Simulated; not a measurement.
# H on a two-dimensional sheet of BAs of the honeycomb type: a probe moved over the surface at fixed height, part 2 of 3

How does the energy of H on a two-dimensional sheet of BAs of the honeycomb type (2 atoms of substrate and one adsorbate in a 1 × 1 cell) change over two coordinates at once? A grid of runs gives the map.

DFT PBE+D3(BJ), scalar-relativistic, plane waves, PAW.

## (7) Variant: occupations.width 0.005

input.yaml reads:

```yaml
crystal:
  lattice:
    - [3.3752581598, 0.0, 0.0]
    - [-1.6876290799, 2.9230593107, 0.0]
    - [0.0, 0.0, 17.3]
  atoms:
    - { symbol: B, position: [0.3333333333, 0.6666666667, 0.2312138728] }
    - { symbol: As, position: [0.6666666667, 0.3333333333, 0.2312138728] }
    - { symbol: H, position: [1.0, 1.0, 0.4219653179], spin: 1.0 }
basis:
  ecutwfc: 420
kpoints:
  mp_grid: { grid: [9, 9, 1] }
hamiltonian:
  xc: pbe
  dispersion: d3bj
scf:
  occupations: { method: gaussian, width: 0.005 }
output:
  forces: true
  eigenvalues: true
magnetization:
  spin_polarized: true
efield:
  axis: 3
  dipole_correction: true
  ramp_width: 0.04
```

On the command line:

```
> dft run input.yaml --threads 1 --pin off --max-ram 3072MiB --backend cpu --events-out ev --progress --plain --runs-dir out
```

Standard output:

```text
Warning: RAYON_NUM_THREADS=1 ignored (pool sized by the plan → 1); use --threads N
Engine: dft, aarch64-unknown-linux-gnu
Pseudopotentials: kind: paw
Pseudopotential: B, paw, valence charge 3, recommended cutoff 420 eV (normal), B.paw
Pseudopotential: As, paw, valence charge 15, recommended cutoff 420 eV (normal), As.paw
Pseudopotential: H, paw, valence charge 1, recommended cutoff 420 eV (normal), H.paw
Functional definition: PBE
  parameter kappa = 0.804
  parameter beta = 0.06672455060314922
  exchange = pbe_x(kappa = kappa, mu = beta*pi^2/3)
  correlation = pbe_c(beta = beta)
Crystal: 3 atoms, lattice volume = 170.683 Å³
Basis set: ecut = 420 eV, 3393 PW (Γ), exchange–correlation on 48×48×240 points (8 copies of the dense FFT grid, shifted against one another)
Bands: 14, of which v1, the nominal top of the filled ones, is band 10 counted from 1 (9 counted from 0)
Symmetry: 6 space group operations
k-points: 12 of 81 (time reversal used)
Non-local potential: B, projectors of the file, l = 0: 2, l = 1: 2, l = 2: 1
Non-local potential: As, projectors of the file, l = 0: 2, l = 1: 2, l = 2: 3, l = 3: 1
Non-local potential: H, projectors of the file, l = 0: 2, l = 1: 1
PAW form: soft (Blöchl's): semilocal exchange-correlation on the pseudo side does not see the compensation charge
PAW one-centre angular grid: B, 110 points (default); XC on 64 Gauss nodes
PAW one-centre angular grid: As, 590 points (default); XC on 64 Gauss nodes
PAW one-centre angular grid: H, 110 points (default); XC on 64 Gauss nodes
Starting moments: Σ|m| = 1 μB on 1 of 3 sites
Initial wavefunctions: pseudopotential atomic-orbital guess
Functional: x = pbe(κ = 0.804, μ = 0.2195149727645171), c = pbe(β = 0.06672455060314922)
SCF iter   1: F=—  HF=-5025.893080 eV  |F-HF|=—  |Δ(HF+E_count)|=         —  Δρ=1.63e-2 (↑1.63e-2 ↓1.57e-2)  dr2=2.35e0  dr2_m=9.03e-3  M=1.000 μB ∫|m|=1.001 μB  β_m=1.00  ethr=3.10e-3  p=-0.000 e·Å  D=-1.31e-6 V/Å  ΔV_dip=0.00 eV  dr2_dipole=3.94e-6  V_vac-E_F(+/−)=6.20/6.20 eV  ⟨swp⟩=6.3  Hψ=2137  notcnv=0
efield: sawtooth ramp at fractional position 0.8066 (placed from the atoms, in the widest stretch of the axis that holds none; the zero of the levels goes with the place), width 0.0400; the density the first Hamiltonian is built on has a dipole p = -0.000 e·Å; the dipole correction subtracts the counter field D = -1.31e-6 V/Å, which shifts the + side's vacuum level by +0.00 eV against the − side's; the planar-averaged density in the ramp window peaks in size at 1.5e-6 e/Å³
preconditioner: auto → none  [insulator: Δε(μ)=0.192 eV  Ē_g=10.140 eV  σ=0.005 eV  W_gap=1.00  n_scr=10 (ndim 8)  ℏωp=8.2 eV  f_vac=0.611  D(μ)=0.00/eV (n_scr^D=0)  ε∞_Penn≈1.6]
SCF iter   2: F=—  HF=-5025.328957 eV  |F-HF|=—  |Δ(HF+E_count)|=   5.64e-1  Δρ=7.75e-3 (↑7.75e-3 ↓7.33e-3)  dr2=3.21e-1  dr2_m=2.50e-3  M=1.000 μB ∫|m|=1.003 μB  β_m=1.00  ethr=3.10e-3  p=0.001 e·Å  D=8.66e-4 V/Å  ΔV_dip=-0.01 eV  dr2_dipole=3.00e-6  V_vac-E_F(+/−)=5.29/5.30 eV  ⟨swp⟩=3.1  Hψ=766  notcnv=0  defer=12  κ⁻¹=1.0e0(r=1)
SCF iter   3: F=—  HF=-5025.264200 eV  |F-HF|=—  |Δ(HF+E_count)|=   6.48e-2  Δρ=4.67e-3 (↑4.67e-3 ↓4.40e-3)  dr2=9.70e-2  dr2_m=9.49e-4  M=1.000 μB ∫|m|=1.003 μB  β_m=1.00  ethr=1.69e-3  p=-0.000 e·Å  D=-3.72e-5 V/Å  ΔV_dip=0.00 eV  dr2_dipole=5.00e-6  V_vac-E_F(+/−)=4.86/4.86 eV  ⟨swp⟩=2.2  Hψ=542  notcnv=0  defer=12  κ⁻¹=3.1e-2(r=2)
SCF iter   4: F=—  HF=-5025.250292 eV  |F-HF|=—  |Δ(HF+E_count)|=   1.39e-2  Δρ=9.49e-4 (↑9.49e-4 ↓9.16e-4)  dr2=4.51e-3  dr2_m=2.71e-5  M=1.000 μB ∫|m|=1.004 μB  β_m=1.00  ethr=5.10e-4  p=-0.002 e·Å  D=-2.42e-3 V/Å  ΔV_dip=0.04 eV  dr2_dipole=3.10e-6  V_vac-E_F(+/−)=4.48/4.44 eV  ⟨swp⟩=2.8  Hψ=658  notcnv=0  defer=12  κ⁻¹=2.4e-4(r=3)
SCF iter   5: F=—  HF=-5025.250519 eV  |F-HF|=—  |Δ(HF+E_count)|=   2.27e-4  Δρ=2.87e-4 (↑2.87e-4 ↓2.75e-4)  dr2=6.87e-4  dr2_m=4.63e-7  M=1.000 μB ∫|m|=1.004 μB  β_m=1.20  ethr=2.38e-5  p=-0.004 e·Å  D=-4.49e-3 V/Å  ΔV_dip=0.08 eV  dr2_dipole=3.19e-6  V_vac-E_F(+/−)=4.64/4.56 eV  ⟨swp⟩=3.2  Hψ=850  notcnv=0  defer=12
Mixer restart at iter 5: flushing history
spin-set hold released at iteration 5 (site moments contracting): the magnetisation degrees of freedom join the quasi-Newton model from the next iteration; the mixer history was flushed
SCF iter   6: F=—  HF=-5025.250571 eV  |F-HF|=—  |Δ(HF+E_count)|=   5.20e-5  Δρ=1.49e-4 (↑1.49e-4 ↓1.48e-4)  dr2=1.46e-4  dr2_m=4.32e-8  M=1.000 μB ∫|m|=1.004 μB  β_m=1.20  ethr=3.62e-6  p=-0.004 e·Å  D=-3.71e-3 V/Å  ΔV_dip=0.06 eV  dr2_dipole=1.60e-7  V_vac-E_F(+/−)=4.61/4.55 eV  ⟨swp⟩=3.6  Hψ=706  notcnv=0  defer=12  κ⁻¹=1.0e0(r=1)
density mixer auto → broyden: gapped, with few screened modes (density of states about μ 0.09 of a free-electron gas's, 10 screened modes)
SCF iter   7: F=—  HF=-5025.251102 eV  |F-HF|=—  |Δ(HF+E_count)|=   5.32e-4  Δρ=6.59e-5 (↑6.54e-5 ↓6.59e-5)  dr2=1.65e-5  dr2_m=6.92e-9  M=1.000 μB ∫|m|=1.004 μB  β_m=1.20  ethr=7.70e-7  p=-0.003 e·Å  D=-3.42e-3 V/Å  ΔV_dip=0.06 eV  dr2_dipole=1.82e-8  V_vac-E_F(+/−)=4.59/4.53 eV  ⟨swp⟩=2.6  Hψ=686  notcnv=0  defer=12  κ⁻¹=2.4e-2(r=2)
SCF iter   8: F=—  HF=-5025.251584 eV  |F-HF|=—  |Δ(HF+E_count)|=   4.81e-4  Δρ=2.87e-5 (↑2.86e-5 ↓2.87e-5)  dr2=3.10e-6  dr2_m=1.36e-8  M=1.000 μB ∫|m|=1.004 μB  β_m=1.20  ethr=8.70e-8  p=-0.003 e·Å  D=-3.31e-3 V/Å  ΔV_dip=0.06 eV  dr2_dipole=1.06e-7  V_vac-E_F(+/−)=4.59/4.53 eV  ⟨swp⟩=3.0  Hψ=521  notcnv=0  defer=12  κ⁻¹=9.5e-3(r=3)
SCF iter   9: F=—  HF=-5025.251877 eV  |F-HF|=—  |Δ(HF+E_count)|=   2.93e-4  Δρ=1.11e-5 (↑1.00e-5 ↓1.11e-5)  dr2=7.73e-7  dr2_m=3.08e-9  M=1.000 μB ∫|m|=1.004 μB  β_m=1.20  ethr=1.63e-8  p=-0.003 e·Å  D=-3.47e-3 V/Å  ΔV_dip=0.06 eV  dr2_dipole=7.61e-8  V_vac-E_F(+/−)=4.59/4.53 eV  ⟨swp⟩=3.3  Hψ=563  notcnv=0  defer=12  κ⁻¹=6.6e-4(r=4)
SCF iter  10: F=—  HF=-5025.251910 eV  |F-HF|=—  |Δ(HF+E_count)|=   3.28e-5  Δρ=4.15e-6 (↑4.15e-6 ↓3.62e-6)  dr2=1.25e-7  dr2_m=1.18e-9  M=1.000 μB ∫|m|=1.004 μB  β_m=1.20  ethr=4.07e-9  p=-0.004 e·Å  D=-3.72e-3 V/Å  ΔV_dip=0.06 eV  dr2_dipole=8.24e-10  V_vac-E_F(+/−)=4.60/4.53 eV  ⟨swp⟩=3.4  Hψ=654  notcnv=0  defer=12  κ⁻¹=2.3e-4(r=5)
iter 11 met the thresholds in force, and the SCF goes on: an eigenvalue changes by 6.20 meV, over its tolerance of 0.50 meV (output.eigenvalues, Limitations)
SCF iter  11: F=-5025.251910 eV  HF=-5025.251909 eV  |F-HF|=4.96e-7  |Δ(HF+E_count)|=   1.47e-7  Δρ=1.45e-6 (↑1.25e-6 ↓1.45e-6)  dr2=1.90e-8  dr2_m=4.48e-10  M=1.000 μB ∫|m|=1.004 μB  β_m=1.20  ethr=5.26e-10  p=-0.003 e·Å  D=-3.70e-3 V/Å  ΔV_dip=0.06 eV  dr2_dipole=2.97e-9  V_vac-E_F(+/−)=4.60/4.53 eV  ⟨swp⟩=8.8  Hψ=1753  notcnv=0  κ⁻¹=4.0e-5(r=6)
SCF iter  12: F=-5025.251910 eV  HF=-5025.251910 eV  |F-HF|=2.92e-7  |Δ(HF+E_count)|=   2.30e-7  Δρ=8.02e-7 (↑7.40e-7 ↓8.02e-7)  dr2=3.56e-9  dr2_m=5.44e-11  M=1.000 μB ∫|m|=1.004 μB  ethr=9.98e-11  p=-0.004 e·Å  D=-3.73e-3 V/Å  ΔV_dip=0.06 eV  dr2_dipole=8.87e-11  V_vac-E_F(+/−)=4.60/4.53 eV  ⟨swp⟩=2.8  Hψ=1144  notcnv=0
SCF 1 converged in 12 iterations: F = -5025.251910 eV  dr2 = 3.56e-9
this state was not tested for a lower state beside it, because the mixer in use, unlike msr1, does not test its closes by its own steps (another_mixer; see scf.mixing.algorithm and scf.lower_state_search)
SCF converged after 12 iterations
an eigenvalue changed by more than its tolerance at an iteration that met the thresholds in force, so the SCF went on 1 time: the last check found none over its tolerance
Magnetization: 1.0000 μB (10.0000 up, 9.0000 down)
Absolute magnetization: 1.0038 μB (∫|ρ↑−ρ↓|, with the PAW one-centre terms)
Spin contamination: 0.0003 ħ² per cell (⟨S²⟩ above its minimum at these occupations)
Per-site moments (μB) at R_I (Å): [(0.0036864120325269477, 0.8038413104449085), (0.001911378722403971, 0.8038413104449085), (0.9172100260706666, 1.3922939909133283)]
Free energy (F): -5025.251910 eV
Harris-Foulkes:  -5025.251910 eV  (|F-HF|=2.92e-7)
Internal energy: -5025.251910 eV  (E = F + TS)
E sigma→0 (E₀):  -5025.251910 eV
Fermi energy:    -1.904078 eV
Dipole field:    D = -0.003744 V/Å  (p = -0.003531 e·Å, saw-weighted, corrected)
Work function:   Φ+ = 4.5957 eV   Φ− = 4.5310 eV
Levels:          The Fermi level and band energies are counted from a zero that moves with the ramp; work functions are not
--- Per-component energies (eV) ---
  E_band       = -449.331347
  E_kinetic    = 161.542778
  E_local      = -8784.979899  (includes V_loc(G=0)·N_el)
  E_nonlocal   = -656.289338
  E_hartree    = 4364.728360
  E_xc         = -117.782744
  E_vxc        = -125.594368  (∫ρ·V_xc dr)
  E_paw        = -1915.607559  (= ΣΔE_a)
  E_vpaw       = 226.637176  (= ΣTr[D̂ρ^β])
  E_aug_tail   = -0.000929  (compensation charges beyond the density's cutoff)
  E_efield     = 0.000007  (sawtooth field / dipole correction)
  E_vefield    = -0.105001  (∫n·V_field dr)
  E_ewald      = 1923.448557
  E_disp       = -0.311143  (pairwise vdW)
  E_smearing   = -0.000000  (= −TS)
  E_closure    = 0.000000  (closes the sum)
  Σ components = -5025.251910   (vs F -5025.251910, Δ=0.00e0)
--- Forces (eV/Å), atoms counted from 1 ---
  atom   1  B      0.00000000     0.00000000     0.00525095
  atom   2  As     0.00000000    -0.00000000     0.03448037
  atom   3  H      0.00000000     0.00000000    -0.03971993
  max |Σ_I F_I| component: 1.14e-5 eV/Å
--- Band table (eV; the first three rows and the last of 24) ---
  k-point 0 ↑: bands = ["-37.7829", "-37.7697", "-37.7697", "-37.7474", "-37.7474", "-16.1347", "-6.4797", "-5.4456", "-3.8006", "-3.8006", "1.5180", "1.7370", "2.2311", "2.5754"]
  k-point 1 ↑: bands = ["-37.7822", "-37.7693", "-37.7679", "-37.7479", "-37.7475", "-15.9634", "-6.3010", "-5.3181", "-4.8491", "-4.1569", "1.6457", "1.9113", "2.4368", "3.1681"]
  k-point 2 ↑: bands = ["-37.7806", "-37.7679", "-37.7633", "-37.7494", "-37.7478", "-15.4610", "-6.8514", "-5.7939", "-4.9449", "-4.8664", "1.1177", "2.5019", "2.8951", "3.0867"]
  k-point 11 ↓: bands = ["-37.7739", "-37.7605", "-37.7570", "-37.7500", "-37.7491", "-13.2151", "-10.1734", "-8.2860", "-2.2762", "-1.5220", "3.0419", "4.3469", "4.7746", "6.4961"]
```

Wall time 7.5 s (1 thread of Arm Neoverse V2, shared host); peak memory 0.37 GiB.

```csv
run,ending,energy change,gap (eV),abs. moment (μB),force (eV/Å),cycles,time
step 6,converged,0,0.74,1.00,0.04,13,8.7 s
variant,converged,0.0 meV/atom (σ→0),0.74,1.00,0.04,12,7.5 s
```

The changed input (smearing) leaves the energy the same to the digits printed. Cost: 12 SCF cycles against 13.

## (8) Point (1/6, 2/6) of the map's two axes

input.yaml reads:

```yaml
crystal:
  lattice:
    - [3.3752581598, 0.0, 0.0]
    - [-1.6876290799, 2.9230593107, 0.0]
    - [0.0, 0.0, 17.3]
  atoms:
    - { symbol: B, position: [0.3333333333, 0.6666666667, 0.2312138728] }
    - { symbol: As, position: [0.6666666667, 0.3333333333, 0.2312138728] }
    - { symbol: H, position: [0.5, 1.0, 0.4219653179], spin: 1.0 }
basis:
  ecutwfc: 420
kpoints:
  mp_grid: { grid: [9, 9, 1] }
hamiltonian:
  xc: pbe
  dispersion: d3bj
scf:
  occupations: { method: gaussian, width: 0.05 }
output:
  forces: true
  eigenvalues: true
  populations: true
magnetization:
  spin_polarized: true
efield:
  axis: 3
  dipole_correction: true
  ramp_width: 0.04
```

On the command line:

```
> dft run input.yaml --threads 1 --pin off --max-ram 3072MiB --backend cpu --events-out ev --progress --plain --runs-dir out
```

Standard output:

```text
[... 46 lines left out ...]
SCF 1 converged in 12 iterations: F = -5025.243955 eV  dr2 = 4.53e-9
this state was not tested for a lower state beside it, because the mixer in use, unlike msr1, does not test its closes by its own steps (another_mixer; see scf.mixing.algorithm and scf.lower_state_search)
SCF converged after 12 iterations
an eigenvalue changed by more than its tolerance at an iteration that met the thresholds in force, so the SCF went on 2 times, its first undamped step at iteration 11: the last check found none over its tolerance
Magnetization: 1.0000 μB (10.0000 up, 9.0000 down)
Absolute magnetization: 1.0066 μB (∫|ρ↑−ρ↓|, with the PAW one-centre terms)
Spin contamination: 0.0004 ħ² per cell (⟨S²⟩ above its minimum at these occupations)
Per-site moments (μB) at R_I (Å): [(0.004683011651564623, 0.8038413103621159), (0.002665530819615559, 0.8038413103621159), (0.9144503726603759, 1.3922939909112426)]
Free energy (F): -5025.243955 eV
Harris-Foulkes:  -5025.243955 eV  (|F-HF|=9.03e-10)
Internal energy: -5025.243955 eV  (E = F + TS)
E sigma→0 (E₀):  -5025.243955 eV
Fermi energy:    -1.909544 eV
Dipole field:    D = -0.006806 V/Å  (p = -0.006420 e·Å, saw-weighted, corrected)
Work function:   Φ+ = 4.6327 eV   Φ− = 4.5151 eV
Levels:          The Fermi level and band energies are counted from a zero that moves with the ramp; work functions are not
--- Per-component energies (eV) ---
  E_band       = -449.778860
  E_kinetic    = 161.579965
  E_local      = -8785.147652  (includes V_loc(G=0)·N_el)
  E_nonlocal   = -656.287994
  E_hartree    = 4364.622012
  E_xc         = -117.793247
  E_vxc        = -125.609635  (∫ρ·V_xc dr)
  E_paw        = -1915.607429  (= ΣΔE_a)
  E_vpaw       = 226.636720  (= ΣTr[D̂ρ^β])
  E_aug_tail   = -0.000929  (compensation charges beyond the density's cutoff)
  E_efield     = 0.000022  (sawtooth field / dipole correction)
  E_vefield    = -0.190862  (∫n·V_field dr)
  E_ewald      = 1923.702039
  E_disp       = -0.310743  (pairwise vdW)
  E_smearing   = -0.000000  (= −TS)
  E_closure    = -0.000000  (closes the sum)
  Σ components = -5025.243955   (vs F -5025.243955, Δ=0.00e0)
--- Forces (eV/Å), atoms counted from 1 ---
  atom   1  B      0.00000000    -0.00978713    -0.00011695
  atom   2  As     0.00000000     0.01316163     0.02154465
  atom   3  H      0.00000000    -0.00337400    -0.02147252
  max |Σ_I F_I| component: 4.48e-5 eV/Å
--- Band table (eV; the first three rows and the last of 50) ---
  k-point 0 ↑: bands = ["-37.8096", "-37.7962", "-37.7962", "-37.7740", "-37.7740", "-16.1627", "-6.5116", "-5.4140", "-3.8280", "-3.8279", "1.4900", "1.7185", "2.2537", "2.5478"]
  k-point 1 ↑: bands = ["-37.8088", "-37.7958", "-37.7943", "-37.7746", "-37.7741", "-15.9914", "-6.3332", "-5.2881", "-4.8745", "-4.1843", "1.6177", "1.8957", "2.4597", "3.1383"]
  k-point 2 ↑: bands = ["-37.8073", "-37.7943", "-37.7897", "-37.7760", "-37.7745", "-15.4891", "-6.8808", "-5.8242", "-4.9126", "-4.8938", "1.0908", "2.4847", "2.8354", "3.1343"]
  k-point 24 ↓: bands = ["-37.8022", "-37.7908", "-37.7830", "-37.7761", "-37.7740", "-14.2716", "-9.1015", "-7.0189", "-4.0747", "0.4380", "1.7227", "3.0588", "4.2431", "4.6402"]
--- Löwdin populations: 3 sites ---
  site symbol       q [e]    m [muB]
     0      B      3.4941     0.0045
     1     As     14.4266     0.0009
     2      H      1.0004     0.9918
  spilling = 0.004155 (of n_electrons = 19.000000)
```

Wall time 16 s (1 thread of Arm Neoverse V2, shared host); peak memory 0.42 GiB.

This gives gap on the mesh 0.70 eV; ionisation potential 4.98 eV (top face), 4.87 eV (bottom face); electron affinity 4.28 eV (top face), 4.16 eV (bottom face); dipole along +c -0.006 e·Å per cell.

## (9) The run at (2/6, 1/6) of the map's two axes

input.yaml, as its differences from that of step 8:

```diff
@@ -8,3 +8,3 @@
     - { symbol: As, position: [0.6666666667, 0.3333333333, 0.2312138728] }
-    - { symbol: H, position: [0.5, 1.0, 0.4219653179], spin: 1.0 }
+    - { symbol: H, position: [0.6666666667, 0.8333333333, 0.4219653179], spin: 1.0 }
 basis:
```

On the command line:

```
> dft run input.yaml --threads 1 --pin off --max-ram 3072MiB --backend cpu --events-out ev --progress --plain --runs-dir out
```

Standard output:

```text
[... 46 lines left out ...]
SCF 1 converged in 12 iterations: F = -5025.247477 eV  dr2 = 1.41e-8
this state was not tested for a lower state beside it, because the mixer in use, unlike msr1, does not test its closes by its own steps (another_mixer; see scf.mixing.algorithm and scf.lower_state_search)
SCF converged after 12 iterations
an eigenvalue changed by more than its tolerance at an iteration that met the thresholds in force, so the SCF went on 2 times, its first undamped step at iteration 11: the last check found none over its tolerance
Magnetization: 1.0000 μB (10.0000 up, 9.0000 down)
Absolute magnetization: 1.0047 μB (∫|ρ↑−ρ↓|, with the PAW one-centre terms)
Spin contamination: 0.0003 ħ² per cell (⟨S²⟩ above its minimum at these occupations)
Per-site moments (μB) at R_I (Å): [(0.0023862167973188486, 0.8038413103657286), (0.003301389533262722, 0.8038413103657286), (0.9159352810532085, 1.3922939909112426)]
Free energy (F): -5025.247477 eV
Harris-Foulkes:  -5025.247477 eV  (|F-HF|=9.75e-9)
Internal energy: -5025.247477 eV  (E = F + TS)
E sigma→0 (E₀):  -5025.247477 eV
Fermi energy:    -1.918069 eV
Dipole field:    D = -0.005192 V/Å  (p = -0.004897 e·Å, saw-weighted, corrected)
Work function:   Φ+ = 4.6252 eV   Φ− = 4.5354 eV
Levels:          The Fermi level and band energies are counted from a zero that moves with the ramp; work functions are not
--- Per-component energies (eV) ---
  E_band       = -449.542609
  E_kinetic    = 161.561809
  E_local      = -8785.012084  (includes V_loc(G=0)·N_el)
  E_nonlocal   = -656.288155
  E_hartree    = 4364.656020
  E_xc         = -117.788875
  E_vxc        = -125.603262  (∫ρ·V_xc dr)
  E_paw        = -1915.607064  (= ΣΔE_a)
  E_vpaw       = 226.637511  (= ΣTr[D̂ρ^β])
  E_aug_tail   = -0.000927  (compensation charges beyond the density's cutoff)
  E_efield     = 0.000013  (sawtooth field / dipole correction)
  E_vefield    = -0.145613  (∫n·V_field dr)
  E_ewald      = 1923.542788
  E_disp       = -0.311002  (pairwise vdW)
  E_smearing   = -0.000000  (= −TS)
  E_closure    = -0.000000  (closes the sum)
  Σ components = -5025.247477   (vs F -5025.247477, Δ=0.00e0)
--- Forces (eV/Å), atoms counted from 1 ---
  atom   1  B     -0.00380925    -0.00219927     0.00433172
  atom   2  As    -0.00068629    -0.00039623     0.02484822
  atom   3  H      0.00449612     0.00259584    -0.02926115
  max |Σ_I F_I| component: 8.12e-5 eV/Å
--- Band table (eV; the first three rows and the last of 50) ---
  k-point 0 ↑: bands = ["-37.7952", "-37.7820", "-37.7820", "-37.7596", "-37.7596", "-16.1489", "-6.4958", "-5.4289", "-3.8146", "-3.8144", "1.5056", "1.7265", "2.2426", "2.5618"]
  k-point 1 ↑: bands = ["-37.7944", "-37.7816", "-37.7802", "-37.7602", "-37.7598", "-15.9776", "-6.3174", "-5.3023", "-4.8615", "-4.1706", "1.6319", "1.9039", "2.4500", "3.1486"]
  k-point 2 ↑: bands = ["-37.7929", "-37.7801", "-37.7755", "-37.7616", "-37.7601", "-15.4753", "-6.8665", "-5.8096", "-4.9331", "-4.8729", "1.1045", "2.4940", "2.8865", "3.0784"]
  k-point 24 ↓: bands = ["-37.7883", "-37.7746", "-37.7664", "-37.7623", "-37.7592", "-13.6344", "-10.4349", "-6.5677", "-3.2045", "-0.9015", "1.2178", "2.7053", "5.2243", "5.6554"]
--- Löwdin populations: 3 sites ---
  site symbol       q [e]    m [muB]
     0      B      3.4948    -0.0005
     1     As     14.4275     0.0049
     2      H      0.9991     0.9929
  spilling = 0.004141 (of n_electrons = 19.000000)
```

It took 16 s on 1 thread of Arm Neoverse V2, shared host; peak memory 0.42 GiB.

Read from this run: gap on the mesh 0.73 eV; ionisation potential 4.99 eV (top face), 4.90 eV (bottom face); electron affinity 4.26 eV (top face), 4.17 eV (bottom face).

(Part 2 of 3 ends here.)
